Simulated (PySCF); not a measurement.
# BF3OEt2: NMR shifts in gas and solvents, part 2 of 3

PySCF 2.14.0. Atoms count from 0. The steps go on from the part before.

## (6) Shielding tensors: PBE0/pcSseg-1 in chloroform

What the job is given:

```
{"job": {"kind": "nmr", "xc": "PBE0", "basis": "pcSseg-1", "solvent": "chloroform", "pop": false}, "charge": 0, "multiplicity": 1}
C     -1.647331    -1.354922    -0.457751
C     -0.584755    -0.390513    -0.958278
O     -0.104554     0.410739     0.143021
C      1.321609     0.455301     0.297864
C      1.853366    -0.843725     0.883106
B     -0.815369     1.944399     0.192753
F     -0.422439     2.438370     1.378375
F     -2.130669     1.695984     0.090757
F     -0.289002     2.580472    -0.876418
H     -2.026605    -1.939058    -1.291078
H     -2.466957    -0.797778    -0.014055
H     -1.234579    -2.027182     0.290133
H     -1.001802     0.278134    -1.716628
H      0.259405    -0.929418    -1.393217
H      1.513758     1.279357     0.986710
H      1.790556     0.687662    -0.664928
H      1.343396    -1.064886     1.817266
H      2.915325    -0.733465     1.083332
H      1.716843    -1.680221     0.201572
```

With the program's defaults for keys left out, this is: GIAO PBE0/pcSseg-1 NMR shielding, non-relativistic, IEF-PCM chloroform.

Standard output:

```text
coarse grid: 15976 points
cycle   1  E = -557.4140977998  dE =  9.138e-01  |g| = 8.533e-01  |ddm| = 3.557e+00
cycle   2  E = -557.3632197401  dE =  5.088e-02  |g| = 1.072e+00  |ddm| = 9.467e-01
cycle   3  E = -557.5309640261  dE = -1.677e-01  |g| = 4.097e-02  |ddm| = 5.080e-01
cycle   4  E = -557.5311902029  dE = -2.262e-04  |g| = 2.322e-02  |ddm| = 3.972e-02
cycle   5  E = -557.5313066567  dE = -1.165e-04  |g| = 4.271e-03  |ddm| = 1.708e-02
cycle   6  E = -557.5313097043  dE = -3.048e-06  |g| = 1.763e-03  |ddm| = 3.293e-03
final grid: 155784 points
cycle   7  E = -557.6073864137  dE = -7.702e-05  |g| = 1.197e-02  |ddm| = 2.740e-02
cycle   8  E = -557.6073634448  dE =  2.297e-05  |g| = 1.675e-02  |ddm| = 1.433e-02
cycle   9  E = -557.6074119406  dE = -4.850e-05  |g| = 1.598e-03  |ddm| = 8.660e-03
cycle  10  E = -557.6074124656  dE = -5.251e-07  |g| = 2.239e-04  |ddm| = 1.291e-03
cycle  11  E = -557.6074124767  dE = -1.101e-08  |g| = 6.347e-05  |ddm| = 1.852e-04
cycle  12  E = -557.6074124774  dE = -7.001e-10  |g| = 1.745e-05  |ddm| = 5.043e-05
converged SCF energy = -557.6074124774

GIAO shielding tensors (ppm)
atom      isotropic    diamagn.    paramagn.     s11        s22        s33       span
  0 C      168.283     248.629     -80.346    151.483    165.794    187.572     36.089
  1 C      115.130     249.113    -133.983     70.368    103.181    171.840    101.472
  2 O      256.043     407.359    -151.316    232.273    250.095    285.761     53.488
  3 C      115.054     247.808    -132.754     81.247     92.253    171.662     90.415
  4 C      172.094     248.958     -76.865    153.857    174.949    187.475     33.618
  5 B      100.581     191.215     -90.634     90.996    103.762    106.985     15.989
  6 F      343.121     469.752    -126.631    290.306    348.701    390.354    100.048
  7 F      340.872     470.578    -129.706    284.857    351.184    386.574    101.717
  8 F      349.931     470.579    -120.648    293.887    351.613    404.293    110.406
  9 H       30.578      28.660       1.917     26.463     26.788     38.482     12.019
 10 H       29.887      30.738      -0.850     24.614     30.502     34.545      9.930
 11 H       30.261      31.325      -1.064     25.775     29.586     35.421      9.647
 12 H       27.175      32.087      -4.912     22.767     27.401     31.357      8.589
 13 H       27.910      33.035      -5.125     23.916     27.758     32.056      8.140
 14 H       27.186      31.426      -4.240     21.028     29.230     31.299     10.271
 15 H       27.953      31.912      -3.959     22.796     28.251     32.813     10.016
 16 H       30.263      30.916      -0.654     26.344     28.570     35.873      9.529
 17 H       30.471      28.116       2.355     25.978     27.072     38.362     12.385
 18 H       30.062      31.198      -1.136     25.632     29.668     34.884      9.253
```

It took 25 s on 1 thread, shared host.

Key values: δ C1 72.5, C0 17.4, O2 86.2, B5 0.0, H12 4.14, H9 1.44 ppm (means over like atoms).

## (7) NMR shieldings: PBE0/pcSseg-1 in cyclohexane

The job, as its differences from that of step 6:

```diff
@@ -1,2 +1,2 @@
-{"job": {"kind": "nmr", "xc": "PBE0", "basis": "pcSseg-1", "solvent": "chloroform", "pop": false}, "charge": 0, "multiplicity": 1}
+{"job": {"kind": "nmr", "xc": "PBE0", "basis": "pcSseg-1", "solvent": "cyclohexane", "pop": false}, "charge": 0, "multiplicity": 1}
 C     -1.647331    -1.354922    -0.457751
```

With the program's defaults for keys left out, this is: GIAO PBE0/pcSseg-1 NMR shielding, non-relativistic, IEF-PCM cyclohexane.

Standard output:

```text
coarse grid: 15976 points
cycle   1  E = -557.4083785430  dE =  9.193e-01  |g| = 8.559e-01  |ddm| = 3.557e+00
cycle   2  E = -557.3562597512  dE =  5.212e-02  |g| = 1.080e+00  |ddm| = 9.703e-01
cycle   3  E = -557.5266806684  dE = -1.704e-01  |g| = 4.176e-02  |ddm| = 5.188e-01
cycle   4  E = -557.5269175999  dE = -2.369e-04  |g| = 2.367e-02  |ddm| = 4.148e-02
cycle   5  E = -557.5270386821  dE = -1.211e-04  |g| = 4.522e-03  |ddm| = 1.775e-02
cycle   6  E = -557.5270421037  dE = -3.422e-06  |g| = 1.835e-03  |ddm| = 3.581e-03
final grid: 155784 points
cycle   7  E = -557.6031482648  dE = -7.712e-05  |g| = 1.189e-02  |ddm| = 2.745e-02
cycle   8  E = -557.6031255764  dE =  2.269e-05  |g| = 1.663e-02  |ddm| = 1.429e-02
cycle   9  E = -557.6031734865  dE = -4.791e-05  |g| = 1.616e-03  |ddm| = 8.655e-03
cycle  10  E = -557.6031740233  dE = -5.368e-07  |g| = 2.278e-04  |ddm| = 1.330e-03
cycle  11  E = -557.6031740346  dE = -1.134e-08  |g| = 6.492e-05  |ddm| = 1.904e-04
cycle  12  E = -557.6031740354  dE = -7.431e-10  |g| = 1.720e-05  |ddm| = 5.293e-05
converged SCF energy = -557.6031740354

GIAO shielding tensors (ppm)
atom      isotropic    diamagn.    paramagn.     s11        s22        s33       span
  0 C      168.208     248.512     -80.304    151.452    165.714    187.459     36.007
  1 C      115.274     249.068    -133.794     70.759    103.550    171.513    100.754
  2 O      255.730     407.099    -151.369    232.150    250.517    284.523     52.373
  3 C      115.292     247.700    -132.408     82.038     92.340    171.498     89.460
  4 C      171.950     248.992     -77.042    153.826    174.728    187.296     33.470
  5 B      100.368     191.136     -90.768     90.673    103.522    106.910     16.236
  6 F      342.339     469.646    -127.306    288.311    348.808    389.899    101.588
  7 F      340.055     470.504    -130.449    282.842    351.462    385.861    103.019
  8 F      349.027     470.542    -121.514    291.783    351.608    403.691    111.908
  9 H       30.658      28.721       1.936     26.553     26.893     38.527     11.974
 10 H       29.754      30.586      -0.832     24.458     30.345     34.459     10.002
 11 H       30.321      31.356      -1.035     25.843     29.659     35.462      9.619
 12 H       27.146      32.046      -4.899     22.768     27.398     31.273      8.505
 13 H       28.088      33.235      -5.147     24.101     27.950     32.212      8.111
 14 H       27.149      31.379      -4.230     20.998     29.239     31.209     10.211
 15 H       28.049      32.006      -3.957     22.893     28.363     32.891      9.998
 16 H       30.245      30.913      -0.669     26.342     28.539     35.853      9.511
 17 H       30.525      28.203       2.322     26.049     27.148     38.380     12.331
 18 H       30.159      31.313      -1.153     25.757     29.781     34.940      9.183
```

It took 25 s on 1 thread, shared host.

Key values: δ C1 72.0, C0 17.2, O2 83.9, B5 0.0, H12 4.10, H9 1.43 ppm (means over like atoms).

## (8) Nuclear shieldings: PBE0/pcSseg-1 in dichloromethane

The job, as its differences from that of step 7:

```diff
@@ -1,2 +1,2 @@
-{"job": {"kind": "nmr", "xc": "PBE0", "basis": "pcSseg-1", "solvent": "cyclohexane", "pop": false}, "charge": 0, "multiplicity": 1}
+{"job": {"kind": "nmr", "xc": "PBE0", "basis": "pcSseg-1", "solvent": "dichloromethane", "pop": false}, "charge": 0, "multiplicity": 1}
 C     -1.647331    -1.354922    -0.457751
```

Method: GIAO PBE0/pcSseg-1 NMR shielding, non-relativistic, IEF-PCM dichloromethane.

Standard output:

```text
coarse grid: 15976 points
cycle   1  E = -557.4163757462  dE =  9.116e-01  |g| = 8.524e-01  |ddm| = 3.557e+00
cycle   2  E = -557.3659998862  dE =  5.038e-02  |g| = 1.069e+00  |ddm| = 9.386e-01
cycle   3  E = -557.5327490647  dE = -1.667e-01  |g| = 4.073e-02  |ddm| = 5.043e-01
cycle   4  E = -557.5329720977  dE = -2.230e-04  |g| = 2.305e-02  |ddm| = 3.916e-02
cycle   5  E = -557.5330869601  dE = -1.149e-04  |g| = 4.165e-03  |ddm| = 1.683e-02
cycle   6  E = -557.5330898605  dE = -2.900e-06  |g| = 1.730e-03  |ddm| = 3.183e-03
final grid: 155784 points
cycle   7  E = -557.6091541050  dE = -7.695e-05  |g| = 1.201e-02  |ddm| = 2.738e-02
cycle   8  E = -557.6091309781  dE =  2.313e-05  |g| = 1.681e-02  |ddm| = 1.436e-02
cycle   9  E = -557.6091797992  dE = -4.882e-05  |g| = 1.591e-03  |ddm| = 8.668e-03
cycle  10  E = -557.6091803194  dE = -5.202e-07  |g| = 2.221e-04  |ddm| = 1.276e-03
cycle  11  E = -557.6091803303  dE = -1.086e-08  |g| = 6.297e-05  |ddm| = 1.835e-04
cycle  12  E = -557.6091803310  dE = -6.851e-10  |g| = 1.762e-05  |ddm| = 4.963e-05
converged SCF energy = -557.6091803310

GIAO shielding tensors (ppm)
atom      isotropic    diamagn.    paramagn.     s11        s22        s33       span
  0 C      168.312     248.693     -80.381    151.496    165.812    187.627     36.132
  1 C      115.072     249.125    -134.053     70.220    103.007    171.990    101.769
  2 O      256.147     407.468    -151.322    232.287    249.886    286.267     53.981
  3 C      114.962     247.848    -132.885     80.918     92.224    171.745     90.826
  4 C      172.150     248.947     -76.797    153.862    175.039    187.549     33.687
  5 B      100.666     191.251     -90.585     91.131    103.864    107.003     15.872
  6 F      343.421     469.796    -126.375    291.104    348.643    390.515     99.411
  7 F      341.207     470.612    -129.404    285.684    351.077    386.861    101.177
  8 F      350.272     470.589    -120.317    294.703    351.596    404.517    109.814
  9 H       30.542      28.635       1.906     26.423     26.741     38.461     12.039
 10 H       29.953      30.814      -0.862     24.692     30.579     34.586      9.894
 11 H       30.235      31.315      -1.080     25.746     29.555     35.403      9.657
 12 H       27.188      32.105      -4.917     22.768     27.403     31.393      8.626
 13 H       27.826      32.938      -5.112     23.828     27.667     31.982      8.155
 14 H       27.204      31.449      -4.245     21.043     29.229     31.339     10.296
 15 H       27.908      31.865      -3.957     22.752     28.197     32.775     10.023
 16 H       30.280      30.928      -0.648     26.356     28.595     35.888      9.531
 17 H       30.450      28.081       2.368     25.951     27.042     38.356     12.405
 18 H       30.011      31.141      -1.130     25.569     29.611     34.854      9.285
```

It took 24 s on 1 thread, shared host.

In short: δ C1 72.7, C0 17.5, O2 87.1, B5 0.0, H12 4.16, H9 1.45 ppm (means over like atoms).

## (9) Nuclear shieldings: PBE0/pcSseg-1 in dimethylsulfoxide

The job, as its differences from that of step 8:

```diff
@@ -1,2 +1,2 @@
-{"job": {"kind": "nmr", "xc": "PBE0", "basis": "pcSseg-1", "solvent": "dichloromethane", "pop": false}, "charge": 0, "multiplicity": 1}
+{"job": {"kind": "nmr", "xc": "PBE0", "basis": "pcSseg-1", "solvent": "dimethylsulfoxide", "pop": false}, "charge": 0, "multiplicity": 1}
 C     -1.647331    -1.354922    -0.457751
```

Method: GIAO PBE0/pcSseg-1 NMR shielding, non-relativistic, IEF-PCM dimethylsulfoxide.

Standard output:

```text
coarse grid: 15976 points
cycle   1  E = -557.4185742313  dE =  9.094e-01  |g| = 8.515e-01  |ddm| = 3.557e+00
cycle   2  E = -557.3687007898  dE =  4.987e-02  |g| = 1.067e+00  |ddm| = 9.316e-01
cycle   3  E = -557.5345231302  dE = -1.658e-01  |g| = 4.054e-02  |ddm| = 5.009e-01
cycle   4  E = -557.5347437879  dE = -2.207e-04  |g| = 2.291e-02  |ddm| = 3.869e-02
cycle   5  E = -557.5348572702  dE = -1.135e-04  |g| = 4.064e-03  |ddm| = 1.660e-02
cycle   6  E = -557.5348600371  dE = -2.767e-06  |g| = 1.695e-03  |ddm| = 3.084e-03
final grid: 155784 points
cycle   7  E = -557.6109117603  dE = -7.686e-05  |g| = 1.206e-02  |ddm| = 2.736e-02
cycle   8  E = -557.6108884521  dE =  2.331e-05  |g| = 1.688e-02  |ddm| = 1.440e-02
cycle   9  E = -557.6109376439  dE = -4.919e-05  |g| = 1.584e-03  |ddm| = 8.681e-03
cycle  10  E = -557.6109381594  dE = -5.155e-07  |g| = 2.204e-04  |ddm| = 1.261e-03
cycle  11  E = -557.6109381701  dE = -1.072e-08  |g| = 6.257e-05  |ddm| = 1.823e-04
cycle  12  E = -557.6109381708  dE = -6.721e-10  |g| = 1.783e-05  |ddm| = 4.908e-05
converged SCF energy = -557.6109381708

GIAO shielding tensors (ppm)
atom      isotropic    diamagn.    paramagn.     s11        s22        s33       span
  0 C      168.338     248.767     -80.429    151.508    165.817    187.689     36.181
  1 C      115.017     249.133    -134.116     70.084    102.820    172.147    102.063
  2 O      256.234     407.577    -151.343    232.276    249.663    286.763     54.487
  3 C      114.876     247.883    -133.007     80.592     92.201    171.836     91.244
  4 C      172.204     248.938     -76.735    153.861    175.126    187.623     33.762
  5 B      100.748     191.289     -90.541     91.265    103.969    107.012     15.748
  6 F      343.704     469.840    -126.136    291.877    348.577    390.659     98.782
  7 F      341.538     470.648    -129.110    286.497    350.977    387.141    100.644
  8 F      350.586     470.593    -120.008    295.469    351.567    404.720    109.251
  9 H       30.503      28.610       1.893     26.379     26.692     38.438     12.059
 10 H       30.024      30.900      -0.876     24.778     30.663     34.632      9.854
 11 H       30.209      31.308      -1.099     25.718     29.525     35.385      9.667
 12 H       27.202      32.123      -4.922     22.768     27.406     31.431      8.663
 13 H       27.735      32.831      -5.095     23.732     27.570     31.904      8.172
 14 H       27.223      31.474      -4.251     21.059     29.228     31.382     10.323
 15 H       27.860      31.813      -3.953     22.706     28.139     32.735     10.029
 16 H       30.304      30.947      -0.644     26.377     28.627     35.906      9.529
 17 H       30.430      28.048       2.382     25.926     27.013     38.351     12.425
 18 H       29.954      31.079      -1.124     25.498     29.547     34.818      9.320
```

Wall time 24 s (1 thread, shared host).

In short: δ C1 72.9, C0 17.6, O2 88.0, B5 0.0, H12 4.19, H9 1.45 ppm (means over like atoms).

## (10) Shielding tensors: PBE0/pcSseg-1 in methanol

The job, as its differences from that of step 9:

```diff
@@ -1,2 +1,2 @@
-{"job": {"kind": "nmr", "xc": "PBE0", "basis": "pcSseg-1", "solvent": "dimethylsulfoxide", "pop": false}, "charge": 0, "multiplicity": 1}
+{"job": {"kind": "nmr", "xc": "PBE0", "basis": "pcSseg-1", "solvent": "methanol", "pop": false}, "charge": 0, "multiplicity": 1}
 C     -1.647331    -1.354922    -0.457751
```

Level: GIAO PBE0/pcSseg-1 NMR shielding, non-relativistic, IEF-PCM methanol.

Standard output:

```text
coarse grid: 15976 points
cycle   1  E = -557.4183418240  dE =  9.096e-01  |g| = 8.516e-01  |ddm| = 3.557e+00
cycle   2  E = -557.3684141267  dE =  4.993e-02  |g| = 1.067e+00  |ddm| = 9.323e-01
cycle   3  E = -557.5343329761  dE = -1.659e-01  |g| = 4.056e-02  |ddm| = 5.012e-01
cycle   4  E = -557.5345538528  dE = -2.209e-04  |g| = 2.293e-02  |ddm| = 3.873e-02
cycle   5  E = -557.5346674728  dE = -1.136e-04  |g| = 4.075e-03  |ddm| = 1.662e-02
cycle   6  E = -557.5346702532  dE = -2.780e-06  |g| = 1.699e-03  |ddm| = 3.094e-03
final grid: 155784 points
cycle   7  E = -557.6107233253  dE = -7.687e-05  |g| = 1.206e-02  |ddm| = 2.737e-02
cycle   8  E = -557.6107000376  dE =  2.329e-05  |g| = 1.688e-02  |ddm| = 1.439e-02
cycle   9  E = -557.6107491876  dE = -4.915e-05  |g| = 1.585e-03  |ddm| = 8.679e-03
cycle  10  E = -557.6107497036  dE = -5.160e-07  |g| = 2.206e-04  |ddm| = 1.262e-03
cycle  11  E = -557.6107497143  dE = -1.074e-08  |g| = 6.261e-05  |ddm| = 1.824e-04
cycle  12  E = -557.6107497150  dE = -6.751e-10  |g| = 1.780e-05  |ddm| = 4.912e-05
converged SCF energy = -557.6107497150

GIAO shielding tensors (ppm)
atom      isotropic    diamagn.    paramagn.     s11        s22        s33       span
  0 C      168.335     248.758     -80.423    151.507    165.817    187.682     36.175
  1 C      115.023     249.132    -134.109     70.098    102.841    172.130    102.032
  2 O      256.226     407.566    -151.340    232.279    249.688    286.711     54.432
  3 C      114.885     247.880    -132.994     80.627     92.203    171.826     91.199
  4 C      172.198     248.939     -76.741    153.862    175.117    187.615     33.753
  5 B      100.740     191.285     -90.545     91.250    103.957    107.012     15.761
  6 F      343.675     469.836    -126.161    291.795    348.584    390.645     98.849
  7 F      341.503     470.644    -129.141    286.410    350.988    387.111    100.701
  8 F      350.553     470.593    -120.040    295.390    351.570    404.700    109.310
  9 H       30.508      28.613       1.895     26.384     26.698     38.441     12.057
 10 H       30.016      30.890      -0.874     24.768     30.654     34.626      9.858
 11 H       30.212      31.309      -1.097     25.721     29.528     35.387      9.666
 12 H       27.200      32.121      -4.921     22.768     27.405     31.427      8.659
 13 H       27.745      32.843      -5.097     23.743     27.580     31.913      8.170
 14 H       27.221      31.471      -4.251     21.057     29.228     31.377     10.320
 15 H       27.865      31.819      -3.954     22.711     28.145     32.739     10.029
 16 H       30.301      30.945      -0.644     26.375     28.624     35.904      9.530
 17 H       30.432      28.052       2.380     25.928     27.016     38.351     12.423
 18 H       29.961      31.086      -1.125     25.506     29.554     34.822      9.316
```

Run time: 24 s. Hardware: 1 thread, shared host.

Key values: δ C1 72.9, C0 17.6, O2 87.9, B5 0.0, H12 4.18, H9 1.45 ppm (means over like atoms).

(Part 2 of 3 ends here.)
